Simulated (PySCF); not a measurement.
# C7H7NO2 (3-Nitrotoluene): the cost of one run

Computed with PySCF 2.14.0, with density-fitted response routines of our own, on a single molecule, in the gas phase or a continuum. Atoms count from 0, in the outputs and in this text.

## (1) The starting structure

17 atoms, charge 0, multiplicity 1; geometry from: GFN2-xTB. The atoms were then displaced at random by about 0.01 Å, so the start is not that level's minimum.

Bonds of the start (Å): C0–C1 1.48, C1–C2 1.40, C2–C3 1.43, C3–C4 1.36, C4–C5 1.38, C5–N6 1.46, N6–O7 1.20, N6–O8 1.20, C5–C9 1.39, C9–C1 1.39, C0–H10 1.10, C0–H11 1.06, C0–H12 1.12, C2–H13 1.08, C3–H14 1.06, C4–H15 1.09, C9–H16 1.06.

## (2) Relaxing the molecule at PBE0-D3(BJ)/def2-SVP

What the job is given:

```
{"job": {"xc": "PBE0", "basis": "def2-SVP", "d3": "d3bj", "grid": 1, "shake": 0.01, "kind": "geom"}, "charge": 0, "multiplicity": 1}
C     -2.401230    -0.719300     0.264910
C     -1.068470    -0.099350     0.077040
C     -0.943300     1.259400    -0.216810
C      0.357440     1.836480    -0.395610
C      1.462660     1.053510    -0.303760
C      1.325560    -0.286650    -0.007920
N      2.517390    -1.116140     0.102950
O      2.370030    -2.283790     0.357050
O      3.582640    -0.578400    -0.052940
C      0.077950    -0.873280     0.191430
H     -2.976970    -0.674260    -0.672760
H     -2.346910    -1.723890     0.602450
H     -3.023200    -0.113720     0.980010
H     -1.825740     1.877200    -0.281360
H      0.402510     2.876450    -0.612410
H      2.449650     1.492200    -0.424020
H      0.023460    -1.914620     0.401910
```

Run with:

```
> OMP_NUM_THREADS=1 python probes_run.py task.json out
```

The driver reads the jobs from task.json and runs them one after another.

**Question.** How long does this first job take on 1 thread of Intel Xeon Platinum 8488C, shared host, and how much memory does it need?

About 1.7 min, with a peak of 0.73 GiB.
